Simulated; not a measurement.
# A bilayer of two GaSb sheets of the honeycomb type, the upper one turned by 180 degrees about the normal: a line through an energy map, part 4 of 4

One line of a two-coordinate grid on a bilayer of two GaSb sheets of the honeycomb type, the upper one turned by 180 degrees about the normal (4 atoms in the cell): slide of the upper layer along the first cell vector, from Sb4 above Ga1 is varied, at slide of the upper layer along the second cell vector, from Sb4 above Ga1 = 0.222.

DFT PBE+D3(BJ), scalar-relativistic, plane waves, PAW.

## (7) Point (8/9, 2/9) of the map's two axes

The input, input.yaml:

```yaml
crystal:
  lattice:
    - [4.3491655207, 0.0, 0.0]
    - [-2.1745827604, 3.7664878262, 0.0]
    - [0.0, 0.0, 18.9102906451]
  atoms:
    - { symbol: Ga, position: [0.3333333333, 0.6666666667, 0.2845499436] }
    - { symbol: Sb, position: [0.6666666667, 0.3333333333, 0.2379656709] }
    - { symbol: Ga, position: [1.5555555556, 0.5555555556, 0.4657660972] }
    - { symbol: Sb, position: [1.2222222222, 0.8888888889, 0.423136991] }
basis:
  ecutwfc: 420
kpoints:
  mp_grid: { grid: [6, 6, 1] }
hamiltonian:
  xc: pbe
  pseudopotentials: { kind: paw, paw: { folder: soft_1 } }
  dispersion: d3bj
scf:
  occupations: { method: gaussian, width: 0.05 }
output:
  forces: true
  eigenvalues: true
  write_density: true
  write_potential: true
  elf: true
  volumetric_format: npy
relax:
  adjacent_minimum: "off"
  f_tol: 0.003
  max_steps: 20
  constraints: [{ site: 1 }, { sites: [0, 2, 3], fix: xy }]
efield:
  axis: 3
  dipole_correction: true
  ramp_width: 0.04
```

Run with:

```sh
> dft run input.yaml --threads 1 --pin off --max-ram 3072MiB --backend cpu --events-out ev --progress --plain --runs-dir out
```

The program printed:

```text
Warning: RAYON_NUM_THREADS=1 ignored (pool sized by the plan → 1); use --threads N
[... 9 set-up lines as earlier in the session ...]
Crystal: 4 atoms, lattice volume = 309.771 Å³
Basis set: ecut = 420 eV, 6069 PW (Γ), exchange–correlation on 60×60×256 points (8 copies of the dense FFT grid, shifted against one another)
Bands: 34, of which v1, the nominal top of the filled ones, is band 28 counted from 1 (27 counted from 0)
[... 2 set-up lines as earlier in the session ...]
k-points: 20 of 36 (time reversal used)
[... 8 set-up lines as earlier in the session ...]
iter 1 solved again at ethr=3.02e-3 eV; its pass at ethr=3.10e-3 eV (dr2=1.69e0 eV) is discarded
SCF iter   1: F=—  HF=-20535.550939 eV  |F-HF|=—  |Δ(HF+E_count)|=         —  Δρ=1.60e-2  dr2=1.68e0  ethr=3.02e-3  p=-0.000 e·Å  D=-8.17e-8 V/Å  ΔV_dip=0.00 eV  dr2_dipole=4.27e-1  V_vac-E_F(+/−)=5.47/5.47 eV  ⟨swp⟩=1.1  Hψ=3889  notcnv=0
efield: sawtooth ramp at fractional position 0.8319 (placed from the atoms, in the widest stretch of the axis that holds none; the zero of the levels goes with the place), width 0.0400; the density the first Hamiltonian is built on has a dipole p = -0.000 e·Å; the dipole correction subtracts the counter field D = -8.17e-8 V/Å, which shifts the + side's vacuum level by +0.00 eV against the − side's; the planar-averaged density in the ramp window peaks in size at 3.6e-7 e/Å³
preconditioner: auto → LDOS  [insulator: Δε(μ)=0.066 eV  Ē_g=13.064 eV  σ=0.050 eV  W_gap=0.63  n_scr=54 (ndim 8)  ℏωp=12.7 eV  f_vac=0.575  D(μ)=1.14/eV (n_scr^D=4)  ε∞_Penn≈1.9  β→1.0]
SCF iter   2: F=—  HF=-20535.518208 eV  |F-HF|=—  |Δ(HF+E_count)|=   3.27e-2  Δρ=8.11e-3  dr2=1.04e0  ethr=3.00e-3  p=0.169 e·Å  D=9.85e-2 V/Å  ΔV_dip=-1.86 eV  dr2_dipole=4.34e-1  V_vac-E_F(+/−)=3.26/5.12 eV  ⟨swp⟩=3.6  Hψ=1984  notcnv=0  defer=25
SCF iter   3: F=—  HF=-20535.359191 eV  |F-HF|=—  |Δ(HF+E_count)|=   1.59e-1  Δρ=2.27e-3  dr2=4.33e-2  ethr=1.86e-3  p=0.079 e·Å  D=4.62e-2 V/Å  ΔV_dip=-0.87 eV  dr2_dipole=7.96e-3  V_vac-E_F(+/−)=4.20/5.08 eV  ⟨swp⟩=3.1  Hψ=1289  notcnv=0  defer=30
SCF iter   4: F=—  HF=-20535.348716 eV  |F-HF|=—  |Δ(HF+E_count)|=   1.05e-2  Δρ=1.29e-3  dr2=3.46e-3  ethr=7.74e-5  p=0.079 e·Å  D=4.60e-2 V/Å  ΔV_dip=-0.87 eV  dr2_dipole=1.41e-4  V_vac-E_F(+/−)=4.06/4.93 eV  ⟨swp⟩=2.3  Hψ=1251  notcnv=0  defer=27
SCF iter   5: F=—  HF=-20535.346707 eV  |F-HF|=—  |Δ(HF+E_count)|=   2.01e-3  Δρ=2.11e-4  dr2=1.66e-4  ethr=6.18e-6  p=0.081 e·Å  D=4.74e-2 V/Å  ΔV_dip=-0.90 eV  dr2_dipole=1.82e-5  V_vac-E_F(+/−)=4.01/4.91 eV  ⟨swp⟩=2.0  Hψ=1023  notcnv=0  defer=27
SCF iter   6: F=—  HF=-20535.346852 eV  |F-HF|=—  |Δ(HF+E_count)|=   1.45e-4  Δρ=7.54e-5  dr2=2.80e-5  ethr=2.96e-7  p=0.079 e·Å  D=4.64e-2 V/Å  ΔV_dip=-0.88 eV  dr2_dipole=1.28e-6  V_vac-E_F(+/−)=4.02/4.89 eV  ⟨swp⟩=2.0  Hψ=1023  notcnv=0  defer=27
SCF iter   7: F=—  HF=-20535.346863 eV  |F-HF|=—  |Δ(HF+E_count)|=   1.10e-5  Δρ=3.03e-5  dr2=3.46e-6  ethr=5.00e-8  p=0.079 e·Å  D=4.60e-2 V/Å  ΔV_dip=-0.87 eV  dr2_dipole=4.54e-9  V_vac-E_F(+/−)=4.01/4.88 eV  ⟨swp⟩=2.0  Hψ=1015  notcnv=0  defer=27
SCF iter   8: F=—  HF=-20535.346864 eV  |F-HF|=—  |Δ(HF+E_count)|=   6.56e-7  Δρ=1.42e-5  dr2=5.34e-7  ethr=6.18e-9  p=0.078 e·Å  D=4.58e-2 V/Å  ΔV_dip=-0.87 eV  dr2_dipole=5.07e-8  V_vac-E_F(+/−)=4.01/4.88 eV  ⟨swp⟩=2.0  Hψ=1013  notcnv=0  defer=27
SCF iter   9: F=-20535.346864 eV  HF=-20535.346864 eV  |F-HF|=1.81e-7  |Δ(HF+E_count)|=   1.21e-7  Δρ=4.12e-6  dr2=4.33e-8  ethr=4.02e-10  p=0.078 e·Å  D=4.58e-2 V/Å  ΔV_dip=-0.87 eV  dr2_dipole=1.47e-9  V_vac-E_F(+/−)=4.01/4.88 eV  ⟨swp⟩=18.9  Hψ=5840  notcnv=0
SCF 1 converged in 9 iterations: F = -20535.346864 eV  dr2 = 4.33e-8
relax step   1: F+E_penalty+E_count = -20535.34686419 eV  Δ(F+E_penalty+E_count) = +0.000e0 eV  max|allowed force component| = 1.835e-1 eV/Å  Δτ_max = 0.0000 Å  (9 SCF iters, dr2 threshold 2.25e-7 eV, accepted)
[... 2 set-up lines as earlier in the session ...]
iter 1 solved again at ethr=8.41e-5 eV; its pass at ethr=3.10e-3 eV (dr2=4.71e-2 eV) is discarded
SCF iter   1: F=—  HF=-20535.353526 eV  |F-HF|=—  |Δ(HF+E_count)|=         —  Δρ=4.93e-3  dr2=4.95e-2  ethr=8.41e-5  p=0.078 e·Å  D=4.58e-2 V/Å  ΔV_dip=-0.87 eV  dr2_dipole=3.38e-4  V_vac-E_F(+/−)=3.98/4.84 eV  ⟨swp⟩=1.6  Hψ=2942  notcnv=0  defer=27
efield: sawtooth ramp at fractional position 0.8319 (handed on by an earlier solve), width 0.0400; the density the first Hamiltonian is built on has a dipole p = 0.078 e·Å; the dipole correction subtracts the counter field D = 4.58e-2 V/Å, which shifts the + side's vacuum level by -0.87 eV against the − side's; the planar-averaged density in the ramp window peaks in size at 2.1e-6 e/Å³
preconditioner: auto → LDOS  [insulator: Δε(μ)=0.069 eV  Ē_g=13.309 eV  σ=0.050 eV  W_gap=0.67  n_scr=54 (ndim 8)  ℏωp=12.7 eV  f_vac=0.597  D(μ)=0.78/eV (n_scr^D=4)  ε∞_Penn≈1.9  β→1.0]
SCF iter   2: F=—  HF=-20535.357978 eV  |F-HF|=—  |Δ(HF+E_count)|=   4.45e-3  Δρ=2.14e-3  dr2=4.02e-2  ethr=8.41e-5  p=0.082 e·Å  D=4.77e-2 V/Å  ΔV_dip=-0.90 eV  dr2_dipole=4.16e-3  V_vac-E_F(+/−)=3.91/4.81 eV  ⟨swp⟩=3.1  Hψ=1396  notcnv=0  defer=27
SCF iter   3: F=—  HF=-20535.349506 eV  |F-HF|=—  |Δ(HF+E_count)|=   8.47e-3  Δρ=5.33e-4  dr2=1.81e-3  ethr=7.18e-5  p=0.071 e·Å  D=4.13e-2 V/Å  ΔV_dip=-0.78 eV  dr2_dipole=1.81e-4  V_vac-E_F(+/−)=4.05/4.83 eV  ⟨swp⟩=2.9  Hψ=1361  notcnv=0  defer=27
SCF iter   4: F=—  HF=-20535.349310 eV  |F-HF|=—  |Δ(HF+E_count)|=   1.96e-4  Δρ=1.83e-4  dr2=1.25e-4  ethr=3.23e-6  p=0.072 e·Å  D=4.21e-2 V/Å  ΔV_dip=-0.80 eV  dr2_dipole=1.49e-5  V_vac-E_F(+/−)=4.03/4.83 eV  ⟨swp⟩=2.0  Hψ=1237  notcnv=0  defer=28
SCF iter   5: F=—  HF=-20535.349284 eV  |F-HF|=—  |Δ(HF+E_count)|=   2.66e-5  Δρ=5.07e-5  dr2=1.05e-5  ethr=2.24e-7  p=0.073 e·Å  D=4.24e-2 V/Å  ΔV_dip=-0.80 eV  dr2_dipole=1.29e-6  V_vac-E_F(+/−)=4.03/4.83 eV  ⟨swp⟩=2.0  Hψ=1012  notcnv=0  defer=28
SCF iter   6: F=-20535.349284 eV  HF=-20535.349283 eV  |F-HF|=4.08e-7  |Δ(HF+E_count)|=   3.89e-7  Δρ=1.55e-5  dr2=5.97e-7  ethr=3.76e-9  p=0.072 e·Å  D=4.23e-2 V/Å  ΔV_dip=-0.80 eV  dr2_dipole=1.16e-8  V_vac-E_F(+/−)=4.03/4.83 eV  ⟨swp⟩=18.2  Hψ=7147  notcnv=0
SCF 2 converged in 6 iterations: F = -20535.349284 eV  dr2 = 5.97e-7
relax step   2: F+E_penalty+E_count = -20535.34928377 eV  Δ(F+E_penalty+E_count) = -2.420e-3 eV  max|allowed force component| = 1.443e-1 eV/Å  Δτ_max = 0.1905 Å  (6 SCF iters, dr2 threshold 2.10e-6 eV, accepted)
SCF iter   1: F=—  HF=-20535.358273 eV  |F-HF|=—  |Δ(HF+E_count)|=         —  Δρ=2.72e-3  dr2=1.22e-2  ethr=2.35e-4  p=0.072 e·Å  D=4.23e-2 V/Å  ΔV_dip=-0.80 eV  dr2_dipole=3.91e-4  V_vac-E_F(+/−)=4.03/4.83 eV  ⟨swp⟩=5.0  Hψ=1966  notcnv=0  defer=26
efield: sawtooth ramp at fractional position 0.8319 (handed on by an earlier solve), width 0.0400; the density the first Hamiltonian is built on has a dipole p = 0.072 e·Å; the dipole correction subtracts the counter field D = 4.23e-2 V/Å, which shifts the + side's vacuum level by -0.80 eV against the − side's; the planar-averaged density in the ramp window peaks in size at 3.7e-6 e/Å³
preconditioner: auto → LDOS  [metal: Δε(μ)=0.048 eV  Ē_g=13.238 eV  σ=0.050 eV  W_gap=0.49  n_scr=54 (ndim 8)  ℏωp=12.7 eV  f_vac=0.591  D(μ)=1.47/eV (n_scr^D=4)  β→1.0]
SCF iter   2: F=—  HF=-20535.358694 eV  |F-HF|=—  |Δ(HF+E_count)|=   4.21e-4  Δρ=9.30e-4  dr2=6.92e-3  ethr=2.17e-5  p=0.071 e·Å  D=4.17e-2 V/Å  ΔV_dip=-0.79 eV  dr2_dipole=7.34e-4  V_vac-E_F(+/−)=4.04/4.83 eV  ⟨swp⟩=2.6  Hψ=1518  notcnv=0  defer=27
SCF iter   3: F=—  HF=-20535.357355 eV  |F-HF|=—  |Δ(HF+E_count)|=   1.34e-3  Δρ=2.33e-4  dr2=6.29e-4  ethr=1.24e-5  p=0.076 e·Å  D=4.44e-2 V/Å  ΔV_dip=-0.84 eV  dr2_dipole=1.53e-4  V_vac-E_F(+/−)=3.99/4.83 eV  ⟨swp⟩=2.0  Hψ=1306  notcnv=0  defer=27
SCF iter   4: F=—  HF=-20535.357368 eV  |F-HF|=—  |Δ(HF+E_count)|=   1.29e-5  Δρ=5.27e-5  dr2=2.48e-5  ethr=1.12e-6  p=0.075 e·Å  D=4.38e-2 V/Å  ΔV_dip=-0.83 eV  dr2_dipole=4.66e-6  V_vac-E_F(+/−)=4.00/4.83 eV  ⟨swp⟩=2.0  Hψ=1199  notcnv=0  defer=27
SCF iter   5: F=—  HF=-20535.357368 eV  |F-HF|=—  |Δ(HF+E_count)|=   2.71e-7  Δρ=2.18e-5  dr2=1.26e-6  ethr=2.32e-9  p=0.075 e·Å  D=4.37e-2 V/Å  ΔV_dip=-0.83 eV  dr2_dipole=3.61e-8  V_vac-E_F(+/−)=4.00/4.83 eV  ⟨swp⟩=17.9  Hψ=6669  notcnv=0
SCF iter   6: F=-20535.357367 eV  HF=-20535.357367 eV  |F-HF|=2.57e-8  |Δ(HF+E_count)|=   3.54e-7  Δρ=6.12e-6  dr2=9.77e-8  ethr=2.25e-9  p=0.075 e·Å  D=4.37e-2 V/Å  ΔV_dip=-0.83 eV  dr2_dipole=1.19e-9  V_vac-E_F(+/−)=4.00/4.83 eV  ⟨swp⟩=12.2  Hψ=6412  notcnv=0
SCF 3 converged in 6 iterations: F = -20535.357367 eV  dr2 = 9.77e-8
relax step   3: F+E_penalty+E_count = -20535.35736742 eV  Δ(F+E_penalty+E_count) = -8.084e-3 eV  max|allowed force component| = 1.858e-2 eV/Å  Δτ_max = 0.0956 Å  (6 SCF iters, dr2 threshold 1.30e-6 eV, accepted)
[... 8 lines left out ...]
relax step   4: F+E_penalty+E_count = -20535.35747709 eV  Δ(F+E_penalty+E_count) = -1.097e-4 eV  max|allowed force component| = 6.672e-3 eV/Å  Δτ_max = 0.0073 Å  (5 SCF iters, dr2 threshold 2.16e-8 eV, accepted)
SCF iter   1: F=—  HF=-20535.357412 eV  |F-HF|=—  |Δ(HF+E_count)|=         —  Δρ=1.03e-4  dr2=1.12e-5  ethr=2.17e-7  p=0.075 e·Å  D=4.35e-2 V/Å  ΔV_dip=-0.82 eV  dr2_dipole=1.67e-7  V_vac-E_F(+/−)=4.00/4.83 eV  ⟨swp⟩=3.0  Hψ=1609  notcnv=0  defer=26
efield: sawtooth ramp at fractional position 0.8319 (handed on by an earlier solve), width 0.0400; the density the first Hamiltonian is built on has a dipole p = 0.075 e·Å; the dipole correction subtracts the counter field D = 4.35e-2 V/Å, which shifts the + side's vacuum level by -0.82 eV against the − side's; the planar-averaged density in the ramp window peaks in size at 3.3e-6 e/Å³
preconditioner: auto → LDOS  [insulator: Δε(μ)=0.061 eV  Ē_g=13.237 eV  σ=0.050 eV  W_gap=0.61  n_scr=54 (ndim 8)  ℏωp=12.7 eV  f_vac=0.592  D(μ)=1.19/eV (n_scr^D=4)  ε∞_Penn≈1.9  β→1.0]
SCF iter   2: F=—  HF=-20535.357411 eV  |F-HF|=—  |Δ(HF+E_count)|=   6.89e-7  Δρ=2.56e-5  dr2=2.57e-6  ethr=2.01e-8  p=0.074 e·Å  D=4.35e-2 V/Å  ΔV_dip=-0.82 eV  dr2_dipole=2.39e-7  V_vac-E_F(+/−)=4.00/4.83 eV  ⟨swp⟩=2.0  Hψ=1200  notcnv=0  defer=26
SCF iter   3: F=—  HF=-20535.357488 eV  |F-HF|=—  |Δ(HF+E_count)|=   7.67e-5  Δρ=7.01e-6  dr2=3.08e-7  ethr=4.59e-9  p=0.074 e·Å  D=4.34e-2 V/Å  ΔV_dip=-0.82 eV  dr2_dipole=7.00e-8  V_vac-E_F(+/−)=4.01/4.83 eV  ⟨swp⟩=2.0  Hψ=1015  notcnv=0  defer=26
SCF iter   4: F=—  HF=-20535.357488 eV  |F-HF|=—  |Δ(HF+E_count)|=   3.75e-8  Δρ=2.77e-6  dr2=3.18e-8  ethr=5.51e-10  p=0.074 e·Å  D=4.35e-2 V/Å  ΔV_dip=-0.82 eV  dr2_dipole=4.77e-9  V_vac-E_F(+/−)=4.01/4.83 eV  ⟨swp⟩=2.0  Hψ=1014  notcnv=0  defer=26
SCF iter   5: F=-20535.357488 eV  HF=-20535.357488 eV  |F-HF|=3.60e-9  |Δ(HF+E_count)|=   7.32e-9  Δρ=9.33e-7  dr2=2.00e-9  ethr=1.61e-11  p=0.074 e·Å  D=4.35e-2 V/Å  ΔV_dip=-0.82 eV  dr2_dipole=1.38e-11  V_vac-E_F(+/−)=4.01/4.83 eV  ⟨swp⟩=14.8  Hψ=4952  notcnv=0
SCF 5 converged in 5 iterations: F = -20535.357488 eV  dr2 = 2.00e-9
relax step   5: F+E_penalty+E_count = -20535.35748795 eV  Δ(F+E_penalty+E_count) = -1.087e-5 eV  max|allowed force component| = 2.577e-4 eV/Å  Δτ_max = 0.0026 Å  (5 SCF iters, accepted)
WARN: The input density's exchange-correlation potential varies sharply where the density is thin. Do not read a vacuum level from v_tot or v_xc, or from such a field of the output density. On a cell that repeats whose density bears no net charge and no dipole along the vacuum's axis use v_es (v_loc + v_h of the components); under efield.dipole_correction with no amplitude use v_es + v_field, which holds any external_charges[].barrier, or the levels of the report's work_function block, which leave it out; under a non-zero efield.amplitude the vacuum is tilted and has no level; on a cell that repeats and bears such a dipole with no correction it is tilted too, and efield.dipole_correction with no amplitude gives each side of its ramp a level where efield: is served; in a cell that repeats whose density bears a net charge (total_charge, or a fill off its count) it is curved and has none; of a slab under crystal.periodic whose density bears no net charge use v_es, which has a level on each side, short of where the two are joined; of another it falls or rises all the way out and has none; of a slab beside external_charges read slab_vacuum_level instead, which it has where they leave it neutral. The grid or the basis barely resolves most such structure, and the values can differ between equally converged runs; as a rule a tighter scf.convergence.dr2_threshold does not remove it. Where the density itself ripples (under the LDA too) a higher basis.ecutwfc lessens it. The files hold the spikes' plane waves up to the density's cutoff. Files: v_tot and the like, and their columns of v_z.tsv (output.write_potential); v_xc and the like, and their columns of v_comp_z.tsv (output.write_potential_components); where files of the output density stand in their place, no point of their own thin density is over the threshold below, and this is of outcome.potential() and, of a run that writes arrays (npy), the arrays of these names. Measured: with its Gaussian average of σ = 0.25 Å subtracted twice, the exchange-correlation potential is over 0.1 eV at 2 of the grid points where the equally averaged density (valence and model cores) is under 1e-3 e/Å³, and 0.107 eV at the most among them, at an averaged density of 5.5e-8 e/Å³. See output.write_potential in the manual, Limitations
SCF converged after 5 iterations
Free energy (F): -20535.357488 eV
Harris-Foulkes:  -20535.357488 eV  (|F-HF|=3.60e-9)
Internal energy: -20535.355995 eV  (E = F + TS)
E sigma→0 (E₀):  -20535.356741 eV
Entropy (-TS):   -0.001493 eV (-0.373 meV/atom)
Fermi energy:    0.065923 eV
Dipole field:    D = 0.043456 V/Å  (p = 0.074393 e·Å, saw-weighted, corrected)
Work function:   Φ+ = 4.0051 eV   Φ− = 4.8269 eV
Levels:          The Fermi level and band energies are counted from a zero that moves with the ramp; work functions are not
--- Per-component energies (eV) ---
  E_band       = -938.283621
  E_kinetic    = 546.759748
  E_local      = -31160.100169  (includes V_loc(G=0)·N_el)
  E_nonlocal   = 589.691486
  E_hartree    = 15446.915266
  E_xc         = -322.089466
  E_vxc        = -290.181789  (∫ρ·V_xc dr)
  E_paw        = -13065.022948  (= ΣΔE_a)
  E_vpaw       = -1518.427319  (= ΣTr[D̂ρ^β])
  E_aug_tail   = -0.000120  (compensation charges beyond the density's cutoff)
  E_efield     = 0.001616  (sawtooth field / dipole correction)
  E_vefield    = 0.142831  (∫n·V_field dr)
  E_ewald      = 7429.406272
  E_disp       = -0.917681  (pairwise vdW)
  E_smearing   = -0.001493  (= −TS)
  E_closure    = 0.000000  (closes the sum)
  Σ components = -20535.357488   (vs F -20535.357488, Δ=0.00e0)
--- Forces (eV/Å), atoms counted from 1 ---
  atom   1  Ga    -0.02414935    -0.04309375    -0.00018922
  atom   2  Sb     0.05317090     0.04980675     0.00056908
  atom   3  Ga    -0.03412477     0.08866830    -0.00010007
  atom   4  Sb     0.00510350    -0.09538178    -0.00025771
  max |Σ_I F_I| component: 2.21e-5 eV/Å
--- Band table (eV; the first three rows and the last of 20) ---
  k-point 0: bands = ["-28.8634", "-28.8513", "-28.8474", "-28.8308", "-28.8238", "-28.3036", "-28.2885", "-28.2875", "-28.2740", "-28.2644", "-14.9992", "-14.9640", "-14.9616", "-14.9169", "-14.9055", "-14.6358", "-14.6050", "-14.5944", "-14.5526", "-14.5491", "-10.9399", "-9.8258", "-4.5827", "-1.9636", "-0.7923", "-0.7479", "-0.1199", "0.0414", "0.6495", "0.9818", "2.0008", "3.2343", "3.4437", "3.6550"]
  k-point 1: bands = ["-28.8628", "-28.8510", "-28.8478", "-28.8309", "-28.8229", "-28.3034", "-28.2877", "-28.2875", "-28.2742", "-28.2640", "-14.9961", "-14.9677", "-14.9621", "-14.9181", "-14.9031", "-14.6331", "-14.6073", "-14.5965", "-14.5532", "-14.5467", "-10.6912", "-9.5936", "-4.6523", "-3.1677", "-2.0157", "-1.1300", "-0.7330", "-0.5310", "1.4397", "1.9768", "2.1140", "3.4924", "3.7860", "4.2683"]
  k-point 2: bands = ["-28.8616", "-28.8506", "-28.8486", "-28.8311", "-28.8212", "-28.3032", "-28.2876", "-28.2861", "-28.2745", "-28.2630", "-14.9912", "-14.9753", "-14.9620", "-14.9216", "-14.8969", "-14.6281", "-14.6147", "-14.5979", "-14.5560", "-14.5400", "-10.0123", "-9.0050", "-5.6522", "-4.8383", "-2.6357", "-1.7641", "-1.2321", "-0.5810", "0.7542", "1.6514", "1.9046", "3.6091", "4.6859", "5.1304"]
  k-point 19: bands = ["-28.8614", "-28.8526", "-28.8478", "-28.8280", "-28.8222", "-28.3048", "-28.2856", "-28.2838", "-28.2737", "-28.2654", "-15.0036", "-14.9684", "-14.9643", "-14.9111", "-14.8996", "-14.6385", "-14.6057", "-14.5942", "-14.5612", "-14.5360", "-9.5027", "-8.4742", "-6.7436", "-5.4923", "-2.5037", "-2.1493", "-1.1839", "-0.6685", "0.1021", "1.6438", "2.0684", "2.7722", "5.0110", "5.1414"]
--- Relaxed structure (5 steps of the walk, 5 accepted, 0 SCFs on fresh bases) ---
  F+E_penalty+E_count = -20535.35748795 eV   max|allowed force component| = 2.577e-4 eV/Å
  atoms:
    - { symbol: Ga, position: [0.3333333333, 0.6666666667, 0.2847128324308424] }
    - { symbol: Sb, position: [0.6666666667000001, 0.33333333330000003, 0.23796567090000006] }
    - { symbol: Ga, position: [1.5555555556000003, 0.5555555556, 0.46184658684686] }
    - { symbol: Sb, position: [1.2222222222, 0.8888888889000001, 0.41732377636109375] }
```

It took 3 min on 1 thread of Arm Neoverse N1, shared host; peak memory 0.52 GiB.

The steps of the relaxation:

```
step  E - E(step 1) (eV/cell)  largest force component (eV/Å)
   1                   0.0000                          0.1835
   2                  -0.0024                          0.1443
   3                  -0.0105                          0.0186
   4                  -0.0106                          0.0067
   5                  -0.0106                          0.0003
```

Step 1 is the start.

From the log: work function 4.01 eV (top face), 4.83 eV (bottom face); gap on the mesh 0.06 eV, too small against the smearing to count; dipole along +c 0.074 e·Å per cell.

Density in a lattice plane of the grid's cell (edges 4.35 and 18.91 Å, at 0.333 of the third edge), which holds Sb.

Ten even steps from ' ' (0.00 e/Å³) to '@' (11.88 e/Å³):
```
            
            
            
            
            
            
            
            
            
            
            
            
            
            
      ..@@..
        ..  
            
            
            
            
```
Columns run along the first of these edges and rows up along the second, over one cell in 6 and 20 even steps from the bottom left corner. Atoms in the plane (fractional): Sb at (0.67, 0.24).

ELF in the same plane.

Ten even steps from ' ' (0.00) to '@' (0.80):
```
            
            
            
            
            
            
            
            
  ..====::  
  --++====  
  --======..
  ..==++::  
..........  
**==++++==**
##--**--  --
++  ****--**
--  --@@@@%%
      --++--
            
            
```
Columns run along the first of these edges and rows up along the second, over one cell in 6 and 20 even steps from the bottom left corner. Atoms in the plane (fractional): Sb at (0.67, 0.24).

Both are smooth fields of the valence electrons: close to the nuclei they are not physical.

The highest ELF values outside the cores: 0.81 beside Sb, off the lines to its neighbours, 1.5 Å from Sb; 0.70 on the Ga–Sb line, 1.4 Å from Ga; 0.69 between the atoms, 1.4 Å from Sb.

## (8) What came out

What follows sums up all 4 parts.

| slide of the upper layer along the first cell vector, from Sb4 above Ga1 | step | energy (meV/Å²) | slope (meV/Å² per unit fraction) | band gap on the k-mesh (eV) | layer distance (Å) | dipole moment (e·Å) |
| --- | --- | --- | --- | --- | --- | --- |
| 0.000 | 3 | 1.1 | 10.3 | 0.00 | 2.62 | 0.098 |
| 0.111 | 4 | 1.7 | 0.0 | 0.00 | 2.69 | 0.109 |
| 0.222 | – | 1.1 | −10.3 | 0.00 | 2.62 | 0.098 |
| 0.333 | – | 0.0 | −7.7 | 0.06 | 2.51 | 0.074 |
| 0.444 | 5 | 0.16 | 15.0 | 0.23 | 2.42 | 0.063 |
| 0.556 | – | 2.4 | 9.8 | 0.00 | 2.41 | 0.061 |
| 0.667 | 6 | 2.4 | −9.8 | 0.00 | 2.41 | 0.061 |
| 0.778 | – | 0.16 | −15.0 | 0.23 | 2.42 | 0.063 |
| 0.889 | 7 | 0.0 | 7.7 | 0.06 | 2.51 | 0.074 |

Energies count from the lowest point of the line. Rows without a step come from runs not printed here or follow by symmetry. Slopes come from the forces (and the stress, where the cell changes), not from differences of energies.

In words: The lowest point computed on the line is at 0.333. The line crosses 2 dips, all of one depth. The highest point computed, at 0.556, lies 2.4 meV/Å² above the lowest. The gap on the mesh reads zero on part of the line; semilocal functionals close small gaps early. This is one cut through a surface in two coordinates; the map's lowest point lies off it. The gap on the mesh closes on part of the grid. These runs have no spin-orbit coupling; with Sb it would split and shift bands.
